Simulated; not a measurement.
# ReAu2: one candidate structure, part 4 of 4

Aim: relax ReAu2 from this start, tetragonal zirconia type (P4_2/nmc, No. 137), and see where it ends.

DFT PBE, scalar-relativistic, plane waves, PAW. The steps go on from the part before.

### Step 5. Changed: mp_grid.grid [6, 6, 5], preconditioner none

Contents of input.yaml:

```yaml
crystal:
  lattice:
    - [4.3880499598, 0.0, 0.0]
    - [0.0, 4.3880499598, 0.0]
    - [0.0, 0.0, 6.2148402472]
  atoms:
    - { symbol: Re, position: [0.0, 0.0, 0.0] }
    - { symbol: Re, position: [0.5, 0.5, 0.5] }
    - { symbol: Au, position: [0.0, 0.5, 0.2501160814] }
    - { symbol: Au, position: [0.0, 0.5, 0.7501160814] }
    - { symbol: Au, position: [0.5, 0.0, 0.2498839186] }
    - { symbol: Au, position: [0.5, 0.0, 0.7498839186] }
basis:
  ecutwfc: 420
kpoints:
  mp_grid: { grid: [6, 6, 5] }
hamiltonian:
  xc: pbe
scf:
  occupations: { method: gaussian, width: 0.1 }
  mixing: { preconditioner: none }
output:
  forces: true
  eigenvalues: true
  stress: true
```

Launch:

```bash
$ dft run input.yaml --threads 1 --pin off --max-ram 2560MiB --backend cpu --events-out ev --progress --plain --runs-dir out
```

Log, cut to the lines that bear on the results:

```text
Warning: RAYON_NUM_THREADS=1 ignored (pool sized by the plan → 1); use --threads N
[...]
Pseudopotentials: kind: paw
Pseudopotential: Re, paw, valence charge 15, recommended cutoff 420 eV (normal), Re.paw
Pseudopotential: Au, paw, valence charge 19, recommended cutoff 420 eV (normal), Au.paw
Functional definition: PBE
[...]
Crystal: 6 atoms, lattice volume = 119.667 Å³
[...]
  atom   3  Au     0.00000000     0.00000000    -0.00097272
  atom   4  Au    -0.00000000     0.00000000    -0.00097272
  atom   5  Au    -0.00000000     0.00000000     0.00097272
  atom   6  Au     0.00000000     0.00000000     0.00097272
[...]
--- Stress (GPa, compression-positive) ---
       -0.084080       0.000000       0.000000
        0.000000      -0.084080       0.000000
        0.000000       0.000000      -0.104107
  P = ⅓ Tr σ = -0.0908 GPa (-0.908 kbar)
--- Band table (eV; the first three rows and the last of 30) ---
[...]
```

It took 11 s on 1 thread of Arm Neoverse V2, shared host; peak memory 0.45 GiB.

```
    run     ending  energy change  pressure (GPa)  gap (eV)  force (eV/Å)  cycles     time
 step 4  converged              0             0.0      0.00          0.00       -  2.7 min
variant  converged  -1.7 meV/atom            -0.1      0.00          0.00       7     11 s
```

Changing the k-point mesh and mixing moves the energy by -1.7 meV/atom. Sampling errors of the energy have no fixed sign. Of the settings changed, the mesh is the one that moves energies this far.

### Step 6. What came out

What follows sums up all 4 parts. Changes of volume or cell count from the first structure of part 1.

Formation energies count from the elements, computed with the same settings in runs not shown here.

Rows marked E are candidates relaxed earlier by the same steps.

| candidate | start | space group at the end | atoms | volume (Å³/atom) | energy above the lowest (meV/atom) | gap on the mesh (eV) | formation energy (eV/atom) |
| --- | --- | --- | --- | --- | --- | --- | --- |
| E1 | Hg2Rh type (P4/mmm, No. 123) | P4/mmm | 3 | 20.59 | 0.0 | 0.00 | +0.610 |
| A | tetragonal zirconia type (P4_2/nmc, No. 137) | Fm-3m | 6 | 19.94 | 466.6 | 0.00 | +1.077 |

**Reading.** E1 (P4/mmm) is lowest, 467 meV/atom under A. Other structures, not tried here, may lie lower. Candidate A ended in another space group than at the start: P4_2/nmc to Fm-3m. The lowest formation energy here, +0.61 eV/atom, is positive, so the elements lie lower than the structures tried; another structure of the compound can lie lower. Spin-orbit coupling is left out for Au, Re.
